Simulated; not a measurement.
# CuSi64 (Cu at a tetrahedral site in Si): the cost of one run

Computed with an electronic-structure code (DFT PBE, scalar-relativistic, plane waves, PAW, unless a step's input says otherwise).

**1. Starting point**

It takes space group P-43m (No. 215, cubic). Conventional cell: a = 10.862 Å, b = 10.862 Å, c = 10.862 Å, α = 90.00°, β = 90.00°, γ = 90.00°. Si (site symmetry 3m) is surrounded by 4 Si at 2.35 Å. Si (site symmetry 2mm) has 4 Si at 2.35 Å and 1 Cu at 2.72 Å as nearest neighbours. Si (site symmetry 2) is surrounded by 4 Si at 2.35 Å. Si (site symmetry 2mm) has 4 Si at 2.35 Å as nearest neighbours. Si (site symmetry 3m) is surrounded by 4 Si at 2.35 Å and 1 Cu at 2.35 Å. Si (site symmetry m) has 4 Si at 2.35 Å as nearest neighbours. Only part of the 10 independent sites is listed.

The input asks for a charge of +1 e on the cell.

As a file:

```
Si Cu
1.0
    10.86200    0.00000    0.00000
     0.00000   10.86200    0.00000
     0.00000    0.00000   10.86200
Si Cu
64 1
Cartesian
  0.0000 0.0000 0.0000
  0.0000 0.0000 5.4310
  0.0000 5.4310 0.0000
  0.0000 5.4310 5.4310
  5.4310 0.0000 0.0000
  5.4310 0.0000 5.4310
  5.4310 5.4310 0.0000
  5.4310 5.4310 5.4310
  0.0000 2.7155 2.7155
  0.0000 2.7155 8.1465
  0.0000 8.1465 2.7155
  0.0000 8.1465 8.1465
  5.4310 2.7155 2.7155
  5.4310 2.7155 8.1465
  5.4310 8.1465 2.7155
  5.4310 8.1465 8.1465
  2.7155 0.0000 2.7155
  2.7155 0.0000 8.1465
  2.7155 5.4310 2.7155
  2.7155 5.4310 8.1465
  8.1465 0.0000 2.7155
  8.1465 0.0000 8.1465
  8.1465 5.4310 2.7155
  8.1465 5.4310 8.1465
  2.7155 2.7155 0.0000
  2.7155 2.7155 5.4310
  2.7155 8.1465 0.0000
  2.7155 8.1465 5.4310
  8.1465 2.7155 0.0000
  8.1465 2.7155 5.4310
  8.1465 8.1465 0.0000
  8.1465 8.1465 5.4310
  1.3578 1.3578 1.3578
  1.3578 1.3578 6.7888
  1.3578 6.7888 1.3578
  1.3578 6.7888 6.7888
  6.7888 1.3578 1.3578
  6.7888 1.3578 6.7888
  6.7888 6.7888 1.3578
  6.7888 6.7888 6.7888
  1.3578 4.0732 4.0732
  1.3578 4.0732 9.5043
  1.3578 9.5043 4.0732
  1.3578 9.5043 9.5043
  6.7888 4.0732 4.0732
  6.7888 4.0732 9.5043
  6.7888 9.5043 4.0732
  6.7888 9.5043 9.5043
  4.0732 1.3578 4.0732
  4.0732 1.3578 9.5043
  4.0732 6.7888 4.0732
  4.0732 6.7888 9.5043
  9.5043 1.3578 4.0732
  9.5043 1.3578 9.5043
  9.5043 6.7888 4.0732
  9.5043 6.7888 9.5043
  4.0732 4.0732 1.3578
  4.0732 4.0732 6.7888
  4.0732 9.5043 1.3578
  4.0732 9.5043 6.7888
  9.5043 4.0732 1.3578
  9.5043 4.0732 6.7888
  9.5043 9.5043 1.3578
  9.5043 9.5043 6.7888
  2.7155 2.7155 2.7155
```

**2. Relaxing the atoms: CuSi64 defect cell, no spin, charge +1**

Input file input.yaml:

```yaml
crystal:
  lattice:
    - [10.862, 0.0, 0.0]
    - [0.0, 10.862, 0.0]
    - [0.0, 0.0, 10.862]
  atoms:
    - { symbol: Si, position: [0.0, 0.0, 0.0] }
    - { symbol: Si, position: [0.0, 0.0, 0.5] }
    - { symbol: Si, position: [0.0, 0.5, 0.0] }
    - { symbol: Si, position: [0.0, 0.5, 0.5] }
    - { symbol: Si, position: [0.5, 0.0, 0.0] }
    - { symbol: Si, position: [0.5, 0.0, 0.5] }
    - { symbol: Si, position: [0.5, 0.5, 0.0] }
    - { symbol: Si, position: [0.5, 0.5, 0.5] }
    - { symbol: Si, position: [0.0, 0.25, 0.25] }
    - { symbol: Si, position: [0.0, 0.25, 0.75] }
    - { symbol: Si, position: [0.0, 0.75, 0.25] }
    - { symbol: Si, position: [0.0, 0.75, 0.75] }
    - { symbol: Si, position: [0.5, 0.25, 0.25] }
    - { symbol: Si, position: [0.5, 0.25, 0.75] }
    - { symbol: Si, position: [0.5, 0.75, 0.25] }
    - { symbol: Si, position: [0.5, 0.75, 0.75] }
    - { symbol: Si, position: [0.25, 0.0, 0.25] }
    - { symbol: Si, position: [0.25, 0.0, 0.75] }
    - { symbol: Si, position: [0.25, 0.5, 0.25] }
    - { symbol: Si, position: [0.25, 0.5, 0.75] }
    - { symbol: Si, position: [0.75, 0.0, 0.25] }
    - { symbol: Si, position: [0.75, 0.0, 0.75] }
    - { symbol: Si, position: [0.75, 0.5, 0.25] }
    - { symbol: Si, position: [0.75, 0.5, 0.75] }
    - { symbol: Si, position: [0.25, 0.25, 0.0] }
    - { symbol: Si, position: [0.25, 0.25, 0.5] }
    - { symbol: Si, position: [0.25, 0.75, 0.0] }
    - { symbol: Si, position: [0.25, 0.75, 0.5] }
    - { symbol: Si, position: [0.75, 0.25, 0.0] }
    - { symbol: Si, position: [0.75, 0.25, 0.5] }
    - { symbol: Si, position: [0.75, 0.75, 0.0] }
    - { symbol: Si, position: [0.75, 0.75, 0.5] }
    - { symbol: Si, position: [0.125, 0.125, 0.125] }
    - { symbol: Si, position: [0.125, 0.125, 0.625] }
    - { symbol: Si, position: [0.125, 0.625, 0.125] }
    - { symbol: Si, position: [0.125, 0.625, 0.625] }
    - { symbol: Si, position: [0.625, 0.125, 0.125] }
    - { symbol: Si, position: [0.625, 0.125, 0.625] }
    - { symbol: Si, position: [0.625, 0.625, 0.125] }
    - { symbol: Si, position: [0.625, 0.625, 0.625] }
    - { symbol: Si, position: [0.125, 0.375, 0.375] }
    - { symbol: Si, position: [0.125, 0.375, 0.875] }
    - { symbol: Si, position: [0.125, 0.875, 0.375] }
    - { symbol: Si, position: [0.125, 0.875, 0.875] }
    - { symbol: Si, position: [0.625, 0.375, 0.375] }
    - { symbol: Si, position: [0.625, 0.375, 0.875] }
    - { symbol: Si, position: [0.625, 0.875, 0.375] }
    - { symbol: Si, position: [0.625, 0.875, 0.875] }
    - { symbol: Si, position: [0.375, 0.125, 0.375] }
    - { symbol: Si, position: [0.375, 0.125, 0.875] }
    - { symbol: Si, position: [0.375, 0.625, 0.375] }
    - { symbol: Si, position: [0.375, 0.625, 0.875] }
    - { symbol: Si, position: [0.875, 0.125, 0.375] }
    - { symbol: Si, position: [0.875, 0.125, 0.875] }
    - { symbol: Si, position: [0.875, 0.625, 0.375] }
    - { symbol: Si, position: [0.875, 0.625, 0.875] }
    - { symbol: Si, position: [0.375, 0.375, 0.125] }
    - { symbol: Si, position: [0.375, 0.375, 0.625] }
    - { symbol: Si, position: [0.375, 0.875, 0.125] }
    - { symbol: Si, position: [0.375, 0.875, 0.625] }
    - { symbol: Si, position: [0.875, 0.375, 0.125] }
    - { symbol: Si, position: [0.875, 0.375, 0.625] }
    - { symbol: Si, position: [0.875, 0.875, 0.125] }
    - { symbol: Si, position: [0.875, 0.875, 0.625] }
    - { symbol: Cu, position: [0.25, 0.25, 0.25] }
total_charge: 1
scf:
  occupations: { method: fixed }
output:
  forces: true
  stress: false
  eigenvalues: true
kpoints:
  mp_grid: { grid: [2, 2, 2], shift: [0.5, 0.5, 0.5] }
hamiltonian:
  xc: pbe
relax:
  f_tol: 0.01
  max_steps: 60
```

The run is started by

```console
$ dft run input.yaml --threads 8 --pin off --max-ram 18432MiB --backend cpu --events-out ev --progress --plain --runs-dir out
```

Q: Estimate wall time and peak memory on 8 threads of Intel Xeon 6975P-C (Granite Rapids), shared host.

About 13 s, with a peak of 1.8 GiB.
